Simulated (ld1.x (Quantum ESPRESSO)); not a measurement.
# Pseudopotential generation for gallium: TM, PBEsol, part 2 of 2

Task: generate the file, and judge it by its errors in other configurations, its logarithmic derivatives, its ghosts and its cutoff.

ld1.x (Quantum ESPRESSO) 7.5; PBEsol, scalar-relativistic. The steps go on from the part before.

## (3) Transferability test

Contents of Ga.test.in:

```
 &input
   title='Ga', zed=31., rel=1, dft='PBESOL', iswitch=2,
   config='[Ar] 3d10 4s2 4p0.75 4f-2'
 /
 &test
   file_pseudo='Ga.UPF', nconf=8,
   configts(1)='3s2 3p6 3d10 4s2 4p0.75',
   configts(2)='3s2 3p6 3d10 4s2 4p1',
   configts(3)='3s2 3p6 3d10 4s2 4p0',
   configts(4)='3s2 3p6 3d10 4s1 4p0',
   configts(5)='3s2 3p6 3d10 4s2 4p1.3',
   configts(6)='3s2 3p6 3d10 4s0 4p3',
   configts(7)='3s2 3p5 3d10 4s2 4p1',
   configts(8)='3s2 3p6 3d10 4s0 4p0'
 /
```

Launch:

```
$ ld1.x < Ga.test.in > Ga.test.out
```

Ga.test.out, the pseudopotential blocks:

```text
     ---------------------- Testing the pseudopotential ----------------------

     Ga
     scalar relativistic calculation

     atomic number is 31.00   valence charge is 21.00
     dft =PBESOL   lsd =0 sic =0 latt =0  beta=0.20 tr2=1.0E-14
     mesh =1205 r(mesh) = 101.09016 xmin = -7.00 dx = 0.01250

     n l     nl             e AE (Ry)        e PS (Ry)    De AE-PS (Ry)
     1 0     3S   1( 2.00)      -10.99672      -10.99677        0.00005
     2 1     3P   1( 6.00)       -7.38832       -7.38862        0.00030
     3 2     3D   1(10.00)       -1.54360       -1.54362        0.00002
     2 0     4S   1( 2.00)       -0.78253       -0.82752        0.04500  !
     3 1     4P   1( 0.75)       -0.29655       -0.30264        0.00608  !

     eps = 3.4E-15  iter = 19

     Etot =   -3884.859390 Ry,   -1942.429695 Ha,  -52856.204681 eV
     Etotps =  -529.775916 Ry,    -264.887958 Ha,   -7207.968534 eV

     Ekin =     315.371603 Ry,     157.685801 Ha,    4290.849246 eV
     Encl =   -1099.622179 Ry,    -549.811090 Ha,  -14961.121924 eV
     Ehrt =     447.329773 Ry,     223.664887 Ha,    6086.231621 eV
     Ecxc =     -60.451041 Ry,     -30.225521 Ha,    -822.478315 eV
     (Ecc =     -11.415637 Ry,      -5.707818 Ha,    -155.317652 eV)
     Epseu=    -132.404071 Ry,     -66.202036 Ha,   -1801.449162 eV

     ---------------------- End of pseudopotential test ----------------------

     ---------------------- Testing the pseudopotential ----------------------

     Ga
     scalar relativistic calculation

     atomic number is 31.00   valence charge is 21.00
     dft =PBESOL   lsd =0 sic =0 latt =0  beta=0.20 tr2=1.0E-14
     mesh =1205 r(mesh) = 101.09016 xmin = -7.00 dx = 0.01250

     n l     nl             e AE (Ry)        e PS (Ry)    De AE-PS (Ry)
     1 0     3S   1( 2.00)      -10.86143      -10.85656       -0.00487
     2 1     3P   1( 6.00)       -7.25298       -7.24835       -0.00463
     3 2     3D   1(10.00)       -1.40837       -1.40350       -0.00486
     2 0     4S   1( 2.00)       -0.65871       -0.69714        0.03842  !
     3 1     4P   1( 1.00)       -0.18894       -0.18820       -0.00074

     eps = 1.6E-15  iter = 21

     Etot =   -3884.919876 Ry,   -1942.459938 Ha,  -52857.027641 eV
     Etotps =  -529.837045 Ry,    -264.918522 Ha,   -7208.800238 eV
     dEtot_ae =      -0.060486 Ry
     dEtot_ps =      -0.061129 Ry,   Delta E=       0.000643 Ry

     Ekin =     315.440085 Ry,     157.720043 Ha,    4291.780997 eV
     Encl =   -1102.548926 Ry,    -551.274463 Ha,  -15000.942344 eV
     Ehrt =     450.230498 Ry,     225.115249 Ha,    6125.697988 eV
     Ecxc =     -60.553523 Ry,     -30.276761 Ha,    -823.872645 eV
     (Ecc =     -11.415637 Ry,      -5.707818 Ha,    -155.317652 eV)
     Epseu=    -132.405179 Ry,     -66.202590 Ha,   -1801.464234 eV

     ---------------------- End of pseudopotential test ----------------------

     ---------------------- Testing the pseudopotential ----------------------

     Ga
     scalar relativistic calculation

     atomic number is 31.00   valence charge is 21.00
     dft =PBESOL   lsd =0 sic =0 latt =0  beta=0.20 tr2=1.0E-14
     mesh =1205 r(mesh) = 101.09016 xmin = -7.00 dx = 0.01250

     n l     nl             e AE (Ry)        e PS (Ry)    De AE-PS (Ry)
     1 0     3S   1( 2.00)      -11.47214      -11.48912        0.01699  !
     2 1     3P   1( 6.00)       -7.86396       -7.88117        0.01720  !
     3 2     3D   1(10.00)       -2.01811       -2.03499        0.01689  !
     2 0     4S   1( 2.00)       -1.20258       -1.27412        0.07154  !
     3 1     4P   1( 0.00)       -0.66527       -0.69933        0.03406  !

     eps = 5.1E-15  iter = 19

     Etot =   -3884.502444 Ry,   -1942.251222 Ha,  -52851.348190 eV
     Etotps =  -529.404553 Ry,    -264.702277 Ha,   -7202.915890 eV
     dEtot_ae =       0.356945 Ry
     dEtot_ps =       0.371363 Ry,   Delta E=      -0.014417 Ry

     Ekin =     315.086428 Ry,     157.543214 Ha,    4286.969252 eV
     Encl =   -1089.353912 Ry,    -544.676956 Ha,  -14821.415026 eV
     Ehrt =     437.383005 Ry,     218.691503 Ha,    5950.898946 eV
     Ecxc =     -60.078537 Ry,     -30.039268 Ha,    -817.410136 eV
     (Ecc =     -11.415637 Ry,      -5.707818 Ha,    -155.317652 eV)
     Epseu=    -132.441538 Ry,     -66.220769 Ha,   -1801.958925 eV

     ---------------------- End of pseudopotential test ----------------------

     ---------------------- Testing the pseudopotential ----------------------

     Ga
     scalar relativistic calculation

     atomic number is 31.00   valence charge is 21.00
     dft =PBESOL   lsd =0 sic =0 latt =0  beta=0.20 tr2=1.0E-14
     mesh =1205 r(mesh) = 101.09016 xmin = -7.00 dx = 0.01250

     n l     nl             e AE (Ry)        e PS (Ry)    De AE-PS (Ry)
     1 0     3S   1( 2.00)      -12.35760      -12.41230        0.05470  !
     2 1     3P   1( 6.00)       -8.74945       -8.80335        0.05391  !
     3 2     3D   1(10.00)       -2.89489       -2.94863        0.05374  !
     2 0     4S   1( 1.00)       -1.91329       -2.03992        0.12663  !
     3 1     4P   1( 0.00)       -1.29739       -1.38183        0.08444  !

     eps = 4.4E-15  iter = 16

     Etot =   -3882.949002 Ry,   -1941.474501 Ha,  -52830.212540 eV
     Etotps =  -527.753212 Ry,    -263.876606 Ha,   -7180.448242 eV
     dEtot_ae =       1.910387 Ry
     dEtot_ps =       2.022704 Ry,   Delta E=      -0.112317 Ry

     Ekin =     315.772208 Ry,     157.886104 Ha,    4296.299753 eV
     Encl =   -1070.280217 Ry,    -535.140108 Ha,  -14561.904183 eV
     Ehrt =     419.608108 Ry,     209.804054 Ha,    5709.059146 eV
     Ecxc =     -59.342760 Ry,     -29.671380 Ha,    -807.399388 eV
     (Ecc =     -11.415637 Ry,      -5.707818 Ha,    -155.317652 eV)
     Epseu=    -133.510550 Ry,     -66.755275 Ha,   -1816.503570 eV

     ---------------------- End of pseudopotential test ----------------------

     ---------------------- Testing the pseudopotential ----------------------

     Ga
     scalar relativistic calculation

     atomic number is 31.00   valence charge is 21.00
     dft =PBESOL   lsd =0 sic =0 latt =0  beta=0.20 tr2=1.0E-14
     mesh =1205 r(mesh) = 101.09016 xmin = -7.00 dx = 0.01250

     n l     nl             e AE (Ry)        e PS (Ry)    De AE-PS (Ry)
     1 0     3S   1( 2.00)      -10.71964      -10.71027       -0.00937  !
     2 1     3P   1( 6.00)       -7.11115       -7.10201       -0.00914  !
     3 2     3D   1(10.00)       -1.26654       -1.25722       -0.00932  !
     2 0     4S   1( 2.00)       -0.52589       -0.55863        0.03275  !
     3 1     4P   1( 1.30)       -0.07414       -0.06741       -0.00673  !

     eps = 3.6E-15  iter = 17

     Etot =   -3884.958884 Ry,   -1942.479442 Ha,  -52857.558377 eV
     Etotps =  -529.874866 Ry,    -264.937433 Ha,   -7209.314823 eV
     dEtot_ae =      -0.099495 Ry
     dEtot_ps =      -0.098950 Ry,   Delta E=      -0.000544 Ry

     Ekin =     315.500131 Ry,     157.750066 Ha,    4292.597964 eV
     Encl =   -1105.604840 Ry,    -552.802420 Ha,  -15042.520168 eV
     Ehrt =     453.297453 Ry,     226.648727 Ha,    6167.426042 eV
     Ecxc =     -60.655471 Ry,     -30.327736 Ha,    -825.259730 eV
     (Ecc =     -11.415637 Ry,      -5.707818 Ha,    -155.317652 eV)
     Epseu=    -132.412139 Ry,     -66.206070 Ha,   -1801.558932 eV

     ---------------------- End of pseudopotential test ----------------------

     ---------------------- Testing the pseudopotential ----------------------

     Ga
     scalar relativistic calculation

     atomic number is 31.00   valence charge is 21.00
     dft =PBESOL   lsd =0 sic =0 latt =0  beta=0.20 tr2=1.0E-14
     mesh =1205 r(mesh) = 101.09016 xmin = -7.00 dx = 0.01250

     n l     nl             e AE (Ry)        e PS (Ry)    De AE-PS (Ry)
     1 0     3S   1( 2.00)      -11.13328      -11.14898        0.01570  !
     2 1     3P   1( 6.00)       -7.52454       -7.53905        0.01451  !
     3 2     3D   1(10.00)       -1.67167       -1.68540        0.01373  !
     2 0     4S   1( 0.00)       -0.80807       -0.85960        0.05152  !
     3 1     4P   1( 3.00)       -0.29572       -0.29430       -0.00143

     eps = 2.5E-15  iter = 18

     Etot =   -3883.935722 Ry,   -1941.967861 Ha,  -52843.637543 eV
     Etotps =  -528.759932 Ry,    -264.379966 Ha,   -7194.145371 eV
     dEtot_ae =       0.923668 Ry
     dEtot_ps =       1.015984 Ry,   Delta E=      -0.092316 Ry

     Ekin =     317.616045 Ry,     158.808022 Ha,    4321.386438 eV
     Encl =   -1096.753015 Ry,    -548.376508 Ha,  -14922.084958 eV
     Ehrt =     444.649855 Ry,     222.324928 Ha,    6049.769477 eV
     Ecxc =     -60.287950 Ry,     -30.143975 Ha,    -820.259346 eV
     (Ecc =     -11.415637 Ry,      -5.707818 Ha,    -155.317652 eV)
     Epseu=    -133.984867 Ry,     -66.992433 Ha,   -1822.956981 eV

     ---------------------- End of pseudopotential test ----------------------

     ---------------------- Testing the pseudopotential ----------------------

     Ga
     scalar relativistic calculation

     atomic number is 31.00   valence charge is 21.00
     dft =PBESOL   lsd =0 sic =0 latt =0  beta=0.20 tr2=1.0E-14
     mesh =1205 r(mesh) = 101.09016 xmin = -7.00 dx = 0.01250

     n l     nl             e AE (Ry)        e PS (Ry)    De AE-PS (Ry)
     1 0     3S   1( 2.00)      -12.30369      -12.29343       -0.01026  !
     2 1     3P   1( 5.00)       -8.67971       -8.66780       -0.01191  !
     3 2     3D   1(10.00)       -2.76497       -2.76061       -0.00435
     2 0     4S   1( 2.00)       -1.42900       -1.49873        0.06973  !
     3 1     4P   1( 1.00)       -0.82043       -0.83820        0.01777  !

     eps = 4.2E-15  iter = 18

     Etot =   -3876.979403 Ry,   -1938.489702 Ha,  -52748.992004 eV
     Etotps =  -521.900957 Ry,    -260.950478 Ha,   -7100.824262 eV
     dEtot_ae =       7.879986 Ry
     dEtot_ps =       7.874959 Ry,   Delta E=       0.005028 Ry

     Ekin =     321.509587 Ry,     160.754794 Ha,    4374.360778 eV
     Encl =   -1069.784216 Ry,    -534.892108 Ha,  -14555.155744 eV
     Ehrt =     423.272869 Ry,     211.636435 Ha,    5758.920766 eV
     Ecxc =     -59.008127 Ry,     -29.504063 Ha,    -802.846465 eV
     (Ecc =     -11.415637 Ry,      -5.707818 Ha,    -155.317652 eV)
     Epseu=    -137.891071 Ry,     -68.945536 Ha,   -1876.103597 eV

     ---------------------- End of pseudopotential test ----------------------

     ---------------------- Testing the pseudopotential ----------------------

     Ga
     scalar relativistic calculation

     atomic number is 31.00   valence charge is 21.00
     dft =PBESOL   lsd =0 sic =0 latt =0  beta=0.20 tr2=1.0E-14
     mesh =1205 r(mesh) = 101.09016 xmin = -7.00 dx = 0.01250

     n l     nl             e AE (Ry)        e PS (Ry)    De AE-PS (Ry)
     1 0     3S   1( 2.00)      -13.33199      -13.42838        0.09639  !
     2 1     3P   1( 6.00)       -9.72326       -9.81753        0.09427  !
     3 2     3D   1(10.00)       -3.85556       -3.95089        0.09533  !
     2 0     4S   1( 0.00)       -2.66820       -2.86508        0.19687  !
     3 1     4P   1( 0.00)       -1.97821       -2.13258        0.15437  !

     eps = 1.6E-15  iter = 13

     Etot =   -3880.661650 Ry,   -1940.330825 Ha,  -52799.091522 eV
     Etotps =  -525.304944 Ry,    -262.652472 Ha,   -7147.137862 eV
     dEtot_ae =       4.197740 Ry
     dEtot_ps =       4.470972 Ry,   Delta E=      -0.273232 Ry

     Ekin =     316.553434 Ry,     158.276717 Ha,    4306.928875 eV
     Encl =   -1049.303024 Ry,    -524.651512 Ha,  -14276.494932 eV
     Ehrt =     400.951125 Ry,     200.475563 Ha,    5455.217971 eV
     Ecxc =     -58.567181 Ry,     -29.283591 Ha,    -796.847096 eV
     (Ecc =     -11.415637 Ry,      -5.707818 Ha,    -155.317652 eV)
     Epseu=    -134.939298 Ry,     -67.469649 Ha,   -1835.942679 eV

     ---------------------- End of pseudopotential test ----------------------
```

Excitation and ionisation energies from 3s2 3p6 3d10 4s2 4p0.75, with the error of the potential.

| valence configuration | charge | ΔE all-electron (eV) | error AE − PS (meV) |
| --- | --- | --- | --- |
| 3s2 3p6 3d10 4s2 4p1 | 0 | -0.823 | +8.7 |
| 3s2 3p6 3d10 4s2 4p0 | +1 | 4.856 | -196 |
| 3s2 3p6 3d10 4s1 4p0 | +2 | 25.992 | -1528 |
| 3s2 3p6 3d10 4s2 4p1.3 | -0.3 | -1.354 | -7.4 |
| 3s2 3p6 3d10 4s0 4p3 | 0 | 12.567 | -1256 |
| 3s2 3p5 3d10 4s2 4p1 | +1 | 107.213 | +68 |
| 3s2 3p6 3d10 4s0 4p0 | +3 | 57.113 | -3718 |

## (4) Does it scatter like the atom?

Taken from the files of the generation run. The phase is arctan(r·u′/u) with u = r·R, unwrapped, with energies in Ry. A pole is an energy at which the radial function vanishes at the test radius. The pseudo phase is shifted by a multiple of π to meet the all-electron one at the reference energy. Levels narrower than the energy grid can be missing from the poles. The last column is the largest difference on the grid between −1 and +1 Ry.

| channel | radius (bohr) | reference (Ry) | poles AE | poles PS | window around the reference with phases within 0.05 rad (Ry) | largest difference near zero (rad) |
| --- | --- | --- | --- | --- | --- | --- |
| s | 1.00 | -11.00 | -7.61 | -7.70 | below 1.6 | 0.042 |
| p | 1.00 | -7.39 | -3.70 | -3.77 | the whole range | 0.013 |
| d | 1.00 | -1.54 | 2.15 | 2.11 | the whole range | 0.002 |
| f | 1.00 | 0.25 | none | none | the whole range | 0.000 |

Phases (rad) along the scan:

```csv
E (Ry),s AE,s PS,f AE,f PS
-13.00,-0.018,-0.035,1.347,1.347
-12.04,-0.744,-0.748,1.341,1.342
-11.08,-1.155,-1.155,1.336,1.336
-10.12,-1.354,-1.355,1.329,1.330
-9.16,-1.466,-1.468,1.323,1.323
-8.20,-1.538,-1.542,1.316,1.316
-7.24,-1.589,-1.594,1.308,1.308
-6.28,-1.627,-1.635,1.299,1.300
-5.32,-1.659,-1.669,1.290,1.290
-4.36,-1.686,-1.699,1.280,1.280
-3.40,-1.710,-1.726,1.269,1.269
-2.44,-1.733,-1.752,1.256,1.256
-1.48,-1.755,-1.779,1.242,1.242
-0.52,-1.777,-1.807,1.226,1.226
0.44,-1.799,-1.837,1.208,1.208
1.40,-1.822,-1.870,1.187,1.187
2.36,-1.847,-1.908,1.163,1.163
3.32,-1.875,-1.954,1.134,1.134
4.28,-1.906,-2.012,1.099,1.101
```

## (5) Cutoff and ghost test in a Bessel basis

A separate test, outside the generator: the pseudo-atom's Hamiltonian at the reference potential is diagonalised in spherical Bessel functions j_l(qr) that vanish at 20 bohr, with q² up to the cutoff.

All-electron valence levels (Ry): 3p -7.3883, 4p -0.2965, 3d -1.5436, 3s -10.9967, 4s -0.7825. The lowest levels of each channel (Ry) by cutoff; the last column sums, over occupied levels, occupation times the distance from the level at 400 Ry. A positive value at high cutoff is not a bound level.

```csv
cutoff (Ry),p #1,p #2,d #1,f #1,s #1,s #2,Σ f·Δε (mRy)
8,-1.7603,-0.0877,0.0027,0.0685,-8.4075,-0.5098,55204.4
18,-4.0311,-0.1634,-0.0001,0.0685,-10.4913,-0.7454,36856.8
35,-6.3220,-0.2449,-0.0072,0.0685,-10.6778,-0.8108,22474.7
55,-7.1414,-0.2844,-0.0538,0.0685,-10.8092,-0.8135,16795.3
90,-7.3646,-0.3007,-0.3888,-103.9988,-10.9732,-0.8244,11743.9
140,-7.3721,-0.3013,-1.1144,-815.4857,-10.9849,-0.8269,4413.5
230,-7.3878,-0.3026,-1.5330,-1609.0921,-10.9962,-0.8274,108.3
300,-7.3881,-0.3026,-1.5432,-1625.2620,-10.9964,-0.8275,4.4
400,-7.3885,-0.3026,-1.5433,-1639.9392,-10.9967,-0.8275,0.0
```

The sum stays within 10 mRy from 300 Ry and within 1 mRy only somewhere over 300 Ry. The sum leaves out empty levels, which can need more. Ghost test: ghost state, bound below the all-electron valence or empty levels of the same l: f at -22312.5 eV.

## (6) Outcome

The summary covers parts 1 to 2.

| quantity | value |
| --- | --- |
| cutoffs for 10 and 1 mRy, occupied levels | 300 Ry and over 300 Ry |
| bound ghosts | f at -22312.51 eV |
| largest miss of a reference level | 612 meV (4s) |
| largest test error (AE − PS) | -3718 meV, for 3s2 3p6 3d10 4s0 4p0 |
| largest phase difference near zero energy, channels read | 0.042 rad |

In words: It has a bound ghost (f), a state that the atom doesn't have, and that rules the file out. Already in the reference configuration the 4s level is off by 612 meV; it has no partial wave or projector of its own. By total energies transferability is poor: the largest error is 3718 meV on 57.1 eV, for 3s2 3p6 3d10 4s0 4p0. That test lies far up in energy; among those under 40 eV, nearer to bonding, the largest error is 1528 meV. The potential is very hard: the looser tolerance needs 300 Ry. The tighter tolerance needs over 300 Ry, and converged work needs a cutoff nearer that. The slowest occupied level is 3d: taken alone it needs 300 Ry to come within 1 mRy, against 230 Ry for 3s. Near zero energy the largest phase difference among the channels read is 0.04 rad, in the s channel. All of this concerns the isolated atom, not yet a solid.

The calculation behind this took 2.2 s (wall time) on one thread (processor not recorded).
